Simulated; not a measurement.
# Fe started on a Hf site in orthorhombic Pca2_1 HfO2, 96 atoms, charge 0

How does the host give way around this defect, and what happens to the levels at the gap? The levels of theory are PBEsol, HSE06 and r²SCAN.

Program: an electronic-structure code, PAW, plane waves. These are calculated values, not measurements.

**1. The starting cell**

96 atoms (31 Hf, 1 Fe, 64 O); a = 10.457 Å, b = 10.035 Å, c = 10.083 Å, α = 90.00°, β = 90.00°, γ = 90.00°. All atoms were shaken off their sites by about 0.02 Å along each axis. Defect site 1: (0.516, 0.634, 0.624).

Steps to follow: (2) PBEsol relaxation at the single k point (¼, ¼, ¼), on 1 × NVIDIA GB200 with 8 threads of Arm Neoverse-V2; (3) HSE06 single point at the single k point (¼, ¼, ¼), on 1 × NVIDIA GB200 with 8 threads of Arm Neoverse-V2; (4) r²SCAN single point at the single k point (¼, ¼, ¼), on 1 × NVIDIA GB200 with 8 threads of Arm Neoverse-V2.

**2. Relaxation of the positions (PBEsol)**

Contents of in.yaml:

```yaml
crystal:
  lattice:
    - [10.456577, 0.000000, 0.000000]
    - [0.000000, 10.034553, 0.000000]
    - [0.000000, 0.000000, 10.083143]
  atoms:
    - { symbol: Hf, position: [0.016308, 0.134182, 0.124474] }
    - { symbol: Hf, position: [0.013864, 0.129940, 0.623405] }
    - { symbol: Hf, position: [0.014207, 0.630586, 0.127317] }
    - { symbol: Hf, position: [0.016695, 0.633437, 0.623245] }
    - { symbol: Hf, position: [0.515712, 0.131409, 0.124723] }
    - { symbol: Hf, position: [0.515782, 0.135994, 0.621178] }
    - { symbol: Hf, position: [0.516239, 0.636674, 0.124335] }
    - { symbol: Hf, position: [0.485999, 0.363841, 0.374926] }
    - { symbol: Hf, position: [0.485260, 0.364030, 0.873328] }
    - { symbol: Hf, position: [0.481891, 0.867074, 0.377222] }
    - { symbol: Hf, position: [0.483755, 0.862881, 0.875218] }
    - { symbol: Hf, position: [0.987469, 0.365222, 0.373409] }
    - { symbol: Hf, position: [0.984116, 0.366735, 0.869960] }
    - { symbol: Hf, position: [0.985101, 0.867665, 0.374384] }
    - { symbol: Hf, position: [0.979534, 0.866212, 0.872735] }
    - { symbol: Hf, position: [0.264677, 0.364585, 0.125329] }
    - { symbol: Hf, position: [0.265007, 0.366146, 0.625730] }
    - { symbol: Hf, position: [0.266833, 0.865901, 0.123751] }
    - { symbol: Hf, position: [0.265691, 0.867376, 0.622233] }
    - { symbol: Hf, position: [0.763467, 0.366556, 0.123535] }
    - { symbol: Hf, position: [0.765010, 0.366982, 0.625590] }
    - { symbol: Hf, position: [0.764371, 0.870082, 0.122747] }
    - { symbol: Hf, position: [0.767394, 0.866057, 0.623299] }
    - { symbol: Hf, position: [0.232907, 0.138543, 0.375287] }
    - { symbol: Hf, position: [0.232239, 0.129799, 0.874066] }
    - { symbol: Hf, position: [0.234000, 0.636480, 0.373765] }
    - { symbol: Hf, position: [0.232859, 0.633326, 0.876773] }
    - { symbol: Hf, position: [0.733229, 0.135482, 0.375159] }
    - { symbol: Hf, position: [0.733386, 0.131968, 0.878492] }
    - { symbol: Hf, position: [0.736014, 0.636400, 0.373139] }
    - { symbol: Hf, position: [0.735966, 0.634725, 0.876065] }
    - { symbol: Fe, position: [0.520604, 0.632372, 0.623710] }
    - { symbol: O, position: [0.184989, 0.032958, 0.052349] }
    - { symbol: O, position: [0.182274, 0.036795, 0.553915] }
    - { symbol: O, position: [0.184048, 0.536432, 0.053676] }
    - { symbol: O, position: [0.184391, 0.537220, 0.556208] }
    - { symbol: O, position: [0.683357, 0.035236, 0.054428] }
    - { symbol: O, position: [0.683172, 0.036879, 0.557400] }
    - { symbol: O, position: [0.680541, 0.535465, 0.054760] }
    - { symbol: O, position: [0.683188, 0.535703, 0.554126] }
    - { symbol: O, position: [0.315773, 0.465834, 0.305528] }
    - { symbol: O, position: [0.318779, 0.461954, 0.805684] }
    - { symbol: O, position: [0.317624, 0.963741, 0.303699] }
    - { symbol: O, position: [0.314969, 0.962845, 0.806441] }
    - { symbol: O, position: [0.817072, 0.462530, 0.305152] }
    - { symbol: O, position: [0.816430, 0.464338, 0.804381] }
    - { symbol: O, position: [0.817657, 0.959238, 0.302643] }
    - { symbol: O, position: [0.817193, 0.966698, 0.801510] }
    - { symbol: O, position: [0.431923, 0.467695, 0.056170] }
    - { symbol: O, position: [0.433732, 0.462190, 0.552712] }
    - { symbol: O, position: [0.434451, 0.962539, 0.054577] }
    - { symbol: O, position: [0.433730, 0.964845, 0.553857] }
    - { symbol: O, position: [0.934247, 0.463749, 0.056256] }
    - { symbol: O, position: [0.934231, 0.461685, 0.554352] }
    - { symbol: O, position: [0.933446, 0.962976, 0.057129] }
    - { symbol: O, position: [0.934018, 0.964997, 0.555528] }
    - { symbol: O, position: [0.065180, 0.037709, 0.304578] }
    - { symbol: O, position: [0.065780, 0.037827, 0.804504] }
    - { symbol: O, position: [0.068579, 0.534468, 0.306687] }
    - { symbol: O, position: [0.065444, 0.536529, 0.803637] }
    - { symbol: O, position: [0.566290, 0.035632, 0.304369] }
    - { symbol: O, position: [0.564813, 0.036367, 0.804696] }
    - { symbol: O, position: [0.565099, 0.536468, 0.301533] }
    - { symbol: O, position: [0.570021, 0.537389, 0.806706] }
    - { symbol: O, position: [0.384199, 0.229258, 0.249842] }
    - { symbol: O, position: [0.379557, 0.229250, 0.750788] }
    - { symbol: O, position: [0.381534, 0.730150, 0.252885] }
    - { symbol: O, position: [0.383750, 0.731436, 0.749323] }
    - { symbol: O, position: [0.882651, 0.229645, 0.245413] }
    - { symbol: O, position: [0.884803, 0.227747, 0.748248] }
    - { symbol: O, position: [0.884311, 0.728775, 0.250015] }
    - { symbol: O, position: [0.885918, 0.729619, 0.748124] }
    - { symbol: O, position: [0.132503, 0.266908, 0.252555] }
    - { symbol: O, position: [0.132773, 0.268091, 0.751224] }
    - { symbol: O, position: [0.133051, 0.768957, 0.250600] }
    - { symbol: O, position: [0.131369, 0.771017, 0.746994] }
    - { symbol: O, position: [0.632211, 0.268747, 0.248729] }
    - { symbol: O, position: [0.633333, 0.271453, 0.752479] }
    - { symbol: O, position: [0.632637, 0.767479, 0.253667] }
    - { symbol: O, position: [0.635986, 0.772038, 0.750201] }
    - { symbol: O, position: [0.117749, 0.268946, 0.498224] }
    - { symbol: O, position: [0.118558, 0.274202, 0.998765] }
    - { symbol: O, position: [0.115813, 0.766101, 0.499118] }
    - { symbol: O, position: [0.116345, 0.770541, 0.998959] }
    - { symbol: O, position: [0.615092, 0.270157, 0.499052] }
    - { symbol: O, position: [0.615387, 0.272238, 0.999582] }
    - { symbol: O, position: [0.619575, 0.770029, 0.495694] }
    - { symbol: O, position: [0.614083, 0.770730, 0.998160] }
    - { symbol: O, position: [0.368227, 0.227644, 0.496691] }
    - { symbol: O, position: [0.364746, 0.227629, 0.998126] }
    - { symbol: O, position: [0.366223, 0.729855, 0.496652] }
    - { symbol: O, position: [0.365375, 0.731446, 0.000264] }
    - { symbol: O, position: [0.867254, 0.232767, 0.495590] }
    - { symbol: O, position: [0.870068, 0.230298, 0.995162] }
    - { symbol: O, position: [0.868876, 0.730592, 0.498689] }
    - { symbol: O, position: [0.866202, 0.730211, 0.003388] }
  symmetry: { detect: false }
kpoints:
  mp_grid: { grid: [1, 1, 1], shift: [0.25, 0.25, 0.25] }
hamiltonian:
  xc: pbesol
scf:
  occupations: { method: fermi_dirac, width: 0.01 }
relax:
  f_tol: 0.03
  max_steps: 80
  escape_saddle: false
  adjacent_minimum: "off"
output:
  forces: true
  eigenvalues: true
  populations: true
```

Started as:

```sh
dft run in.yaml --threads 8 --pin off --max-ram 118750MiB --runs-dir r --events-out ev --progress --plain --backend cuda --devices 0, --max-vram 170GiB
```

The log of this run was not kept. Its report gave:

```csv
item,value
plane waves,20751
k points,1
bands,724
electrons,1206
SCF iterations of the last step,82
free energy (eV),-524048.6936
E at zero smearing (eV),-524048.6785
Fermi energy (eV),15.672
largest force (eV/Å),0.038 on atom 31
```

Wall time 20 s (1 × NVIDIA GB200 with 8 threads of Arm Neoverse-V2, shared host); peak host memory 2 GiB.

Step by step:

```csv
accepted step,energy change (eV),largest force component (eV/Å),SCF cycles
1,0.000,1.560,13
2,-1.208,0.851,9
3,-1.573,0.806,19
4,-1.716,0.230,18
5,-1.761,0.188,20
6,-1.841,0.215,24
7,-1.878,0.248,18
8,-1.888,0.168,19
9,-1.896,0.040,14
10,-1.896,0.038,71
11,-1.897,0.029,82
```

Largest shifts, less the median shift:

```csv
atom,shift (Å),dx,dy,dz
O50,0.341,0.100,0.305,0.115
O91,0.325,-0.207,0.211,-0.135
Fe32,0.276,0.181,-0.108,0.179
O87,0.261,-0.191,-0.141,0.108
O89,0.193,-0.018,0.181,0.065
O68,0.186,0.074,-0.087,-0.146
O80,0.137,-0.030,-0.128,-0.040
O43,0.110,0.000,0.072,-0.083
```

Neighbours of the placed atom Fe32, before and after:

```csv
atom,before (Å),after (Å),own shift (Å)
O50,2.062,1.807,0.340
O64,2.140,1.867,0.066
O40,2.079,1.896,0.108
O80,2.246,2.004,0.139
O87,2.155,2.027,0.260
O68,2.154,2.069,0.188
O91,2.281,2.870,0.318
Hf31,3.398,3.139,0.036
```

Levels at the Fermi energy are partly filled, so no gap is read here.

**3. HSE06 on the final geometry**

Contents of in.yaml:

```yaml
crystal:
  lattice:
    - [10.456577, 0.000000, 0.000000]
    - [0.000000, 10.034553, 0.000000]
    - [0.000000, 0.000000, 10.083143]
  atoms:
    - { symbol: Hf, position: [0.017139, 0.133033, 0.124960] }
    - { symbol: Hf, position: [0.016657, 0.133646, 0.622298] }
    - { symbol: Hf, position: [0.016917, 0.634322, 0.123737] }
    - { symbol: Hf, position: [0.013993, 0.633305, 0.624041] }
    - { symbol: Hf, position: [0.514194, 0.129092, 0.126831] }
    - { symbol: Hf, position: [0.516471, 0.133958, 0.624827] }
    - { symbol: Hf, position: [0.517364, 0.634731, 0.121824] }
    - { symbol: Hf, position: [0.486546, 0.370027, 0.374337] }
    - { symbol: Hf, position: [0.484222, 0.363231, 0.877101] }
    - { symbol: Hf, position: [0.479489, 0.863261, 0.376849] }
    - { symbol: Hf, position: [0.483924, 0.859003, 0.865495] }
    - { symbol: Hf, position: [0.982749, 0.366590, 0.373892] }
    - { symbol: Hf, position: [0.985083, 0.364838, 0.875545] }
    - { symbol: Hf, position: [0.981841, 0.867424, 0.373591] }
    - { symbol: Hf, position: [0.985589, 0.865922, 0.873831] }
    - { symbol: Hf, position: [0.266987, 0.367642, 0.125607] }
    - { symbol: Hf, position: [0.265426, 0.372423, 0.628828] }
    - { symbol: Hf, position: [0.268744, 0.866154, 0.120325] }
    - { symbol: Hf, position: [0.264811, 0.865119, 0.621545] }
    - { symbol: Hf, position: [0.765988, 0.365565, 0.125343] }
    - { symbol: Hf, position: [0.766879, 0.363783, 0.626622] }
    - { symbol: Hf, position: [0.766807, 0.865109, 0.124372] }
    - { symbol: Hf, position: [0.763267, 0.865875, 0.624924] }
    - { symbol: Hf, position: [0.235484, 0.135708, 0.375246] }
    - { symbol: Hf, position: [0.235012, 0.131081, 0.874013] }
    - { symbol: Hf, position: [0.231460, 0.636304, 0.371816] }
    - { symbol: Hf, position: [0.236236, 0.632936, 0.870197] }
    - { symbol: Hf, position: [0.732437, 0.133198, 0.373393] }
    - { symbol: Hf, position: [0.733674, 0.131001, 0.876643] }
    - { symbol: Hf, position: [0.728709, 0.633606, 0.378148] }
    - { symbol: Hf, position: [0.737421, 0.631799, 0.874536] }
    - { symbol: Fe, position: [0.538449, 0.621278, 0.641649] }
    - { symbol: O, position: [0.182667, 0.034385, 0.052472] }
    - { symbol: O, position: [0.183386, 0.036434, 0.552195] }
    - { symbol: O, position: [0.184740, 0.535974, 0.054007] }
    - { symbol: O, position: [0.184054, 0.536837, 0.554066] }
    - { symbol: O, position: [0.683932, 0.034852, 0.056475] }
    - { symbol: O, position: [0.681476, 0.032437, 0.550940] }
    - { symbol: O, position: [0.683151, 0.533150, 0.050947] }
    - { symbol: O, position: [0.683008, 0.537306, 0.564717] }
    - { symbol: O, position: [0.317701, 0.466296, 0.308057] }
    - { symbol: O, position: [0.316958, 0.460556, 0.809229] }
    - { symbol: O, position: [0.318172, 0.970551, 0.295630] }
    - { symbol: O, position: [0.317728, 0.960037, 0.804187] }
    - { symbol: O, position: [0.813026, 0.464318, 0.307365] }
    - { symbol: O, position: [0.818004, 0.462682, 0.805924] }
    - { symbol: O, position: [0.816368, 0.966206, 0.302826] }
    - { symbol: O, position: [0.815135, 0.961074, 0.805476] }
    - { symbol: O, position: [0.434674, 0.464512, 0.055510] }
    - { symbol: O, position: [0.443876, 0.492255, 0.564230] }
    - { symbol: O, position: [0.434546, 0.963252, 0.048096] }
    - { symbol: O, position: [0.429903, 0.972651, 0.550739] }
    - { symbol: O, position: [0.933635, 0.464217, 0.055435] }
    - { symbol: O, position: [0.930502, 0.465707, 0.553209] }
    - { symbol: O, position: [0.934091, 0.963907, 0.054092] }
    - { symbol: O, position: [0.931377, 0.965201, 0.555334] }
    - { symbol: O, position: [0.066902, 0.037345, 0.306053] }
    - { symbol: O, position: [0.067248, 0.034672, 0.802923] }
    - { symbol: O, position: [0.064086, 0.535038, 0.302837] }
    - { symbol: O, position: [0.068084, 0.532814, 0.802604] }
    - { symbol: O, position: [0.565626, 0.035403, 0.305825] }
    - { symbol: O, position: [0.569472, 0.029593, 0.799708] }
    - { symbol: O, position: [0.566751, 0.535629, 0.300483] }
    - { symbol: O, position: [0.566497, 0.533901, 0.802525] }
    - { symbol: O, position: [0.385288, 0.233423, 0.252358] }
    - { symbol: O, position: [0.385093, 0.228133, 0.752150] }
    - { symbol: O, position: [0.383105, 0.730097, 0.242859] }
    - { symbol: O, position: [0.391386, 0.722358, 0.735003] }
    - { symbol: O, position: [0.883313, 0.230738, 0.249830] }
    - { symbol: O, position: [0.884378, 0.228528, 0.750773] }
    - { symbol: O, position: [0.882100, 0.729426, 0.250492] }
    - { symbol: O, position: [0.884727, 0.729491, 0.750402] }
    - { symbol: O, position: [0.134527, 0.269906, 0.250198] }
    - { symbol: O, position: [0.135532, 0.269216, 0.749383] }
    - { symbol: O, position: [0.132437, 0.772764, 0.248090] }
    - { symbol: O, position: [0.134807, 0.768195, 0.748679] }
    - { symbol: O, position: [0.632615, 0.270986, 0.251888] }
    - { symbol: O, position: [0.634589, 0.267917, 0.753062] }
    - { symbol: O, position: [0.633005, 0.771561, 0.252706] }
    - { symbol: O, position: [0.633664, 0.758951, 0.746386] }
    - { symbol: O, position: [0.115556, 0.272176, 0.500512] }
    - { symbol: O, position: [0.117443, 0.269007, 0.000175] }
    - { symbol: O, position: [0.106538, 0.767947, 0.499972] }
    - { symbol: O, position: [0.118722, 0.768931, 0.997622] }
    - { symbol: O, position: [0.616378, 0.272401, 0.502712] }
    - { symbol: O, position: [0.615704, 0.266591, 0.002432] }
    - { symbol: O, position: [0.601811, 0.755560, 0.506543] }
    - { symbol: O, position: [0.619111, 0.770117, 0.997819] }
    - { symbol: O, position: [0.367067, 0.245300, 0.503241] }
    - { symbol: O, position: [0.365828, 0.229768, 0.001769] }
    - { symbol: O, position: [0.346987, 0.750503, 0.483436] }
    - { symbol: O, position: [0.369221, 0.728495, 0.992630] }
    - { symbol: O, position: [0.865791, 0.229332, 0.500319] }
    - { symbol: O, position: [0.866709, 0.229513, 0.000648] }
    - { symbol: O, position: [0.859621, 0.733043, 0.500473] }
    - { symbol: O, position: [0.868388, 0.729021, 0.999876] }
  symmetry: { detect: false }
kpoints:
  mp_grid: { grid: [1, 1, 1], shift: [0.25, 0.25, 0.25] }
hamiltonian:
  xc: hse06
scf:
  occupations: { method: fermi_dirac, width: 0.01 }
output:
  forces: true
  eigenvalues: true
  populations: true
  eigenstates: { kpoints: [[0.25, 0.25, 0.25]], e_range: [-6.0, 6.0], localisation: true }
```

Started as:

```sh
dft run in.yaml --threads 8 --pin off --max-ram 118750MiB --runs-dir r --events-out ev --progress --plain --backend cuda --devices 0, --max-vram 170GiB
```

From the report of the run (the log itself wasn't saved):

```csv
item,value
plane waves,20751
k points,1
bands,724
electrons,1206
SCF iterations,138
outer exchange loops,6
free energy (eV),-528324.2096
E at zero smearing (eV),-528324.2096
Fermi energy (eV),14.926
largest force (eV/Å),0.756 on atom 50
```

Wall time 79 s (1 × NVIDIA GB200 with 8 threads of Arm Neoverse-V2, shared host); peak host memory 5 GiB.

Top filled level 13.702 eV, lowest empty level 16.151 eV: 2.45 eV apart at the single k point (¼, ¼, ¼).

The states next to the gap (eigenstates.tsv), from the top filled level:

```csv
level (eV),spin,filling,atoms sharing it,main element,its share,largest atom
-0.20,both,2.00,32.9,O,0.95,–
-0.18,both,2.00,33.9,O,0.94,–
-0.17,both,2.00,34.4,O,0.89,–
-0.11,both,2.00,15.4,O,0.80,Fe32 (0.16)
-0.09,both,2.00,40.0,O,0.93,–
-0.05,both,2.00,21.9,O,0.89,–
0.00,both,2.00,18.7,O,0.96,O43 (0.14)
2.45,both,0.00,2.0,Fe,0.70,Fe32 (0.70)
```

The largest force by HSE06 is 0.76 eV/Å, on O50: the geometry is not this level's minimum.

**4. Single point with r²SCAN**

in.yaml, as its differences from that of step 3:

```diff
@@ -106,3 +106,3 @@
 hamiltonian:
-  xc: hse06
+  xc: r2scan
 scf:
```

Started as:

```sh
dft run in.yaml --threads 8 --pin off --max-ram 118750MiB --runs-dir r --events-out ev --progress --plain --backend cuda --devices 0, --max-vram 170GiB
```

The log of this run was not kept. Its report gave:

```csv
item,value
plane waves,26847
k points,1
bands,724
electrons,1206
SCF iterations,16
free energy (eV),-528786.5441
E at zero smearing (eV),-528786.5440
Fermi energy (eV),15.369
largest force (eV/Å),0.876 on atom 32
```

It took 5.2 s on 1 × NVIDIA GB200 with 8 threads of Arm Neoverse-V2, shared host; peak host memory 3.7 GiB.

Top filled level 15.284 eV, lowest empty level 15.454 eV: 0.17 eV apart at the single k point (¼, ¼, ¼).

The states next to the gap (eigenstates.tsv), from the top filled level:

```csv
level (eV),spin,filling,atoms sharing it,main element,its share,largest atom
-0.21,both,2.00,2.1,Fe,0.68,Fe32 (0.68)
0.00,both,2.00,2.2,Fe,0.65,Fe32 (0.65)
0.17,both,0.00,2.3,Fe,0.64,Fe32 (0.64)
```

The largest force by r²SCAN is 0.88 eV/Å, on Fe32: the geometry is not this level's minimum.

**5. Results**

```
             level         time  top filled to lowest empty (eV)
PBEsol, relaxation   20 s (GPU)                             none
             HSE06   79 s (GPU)                             2.45
            r²SCAN  5.2 s (GPU)                             0.17
```

| quantity | value |
| --- | --- |
| relaxation | 11 recorded steps, 1.90 eV gained |
| largest shift | 0.34 Å (O50) |

**What this shows.** The relaxation lowers the energy by 1.90 eV; the largest shift is 0.34 Å (O50). At the same k points, r²SCAN gives a spacing 2.28 eV smaller than the 2.45 eV of HSE06. In a defect cell this spacing can involve defect levels, so it need not be the gap. The price of HSE06 is about 15 times the time of r²SCAN here. PBEsol leaves levels partly filled (a spacing under the smearing width does that too), while HSE06 opens a spacing of 2.45 eV.

No run allows spin polarisation, though the cell holds Fe.
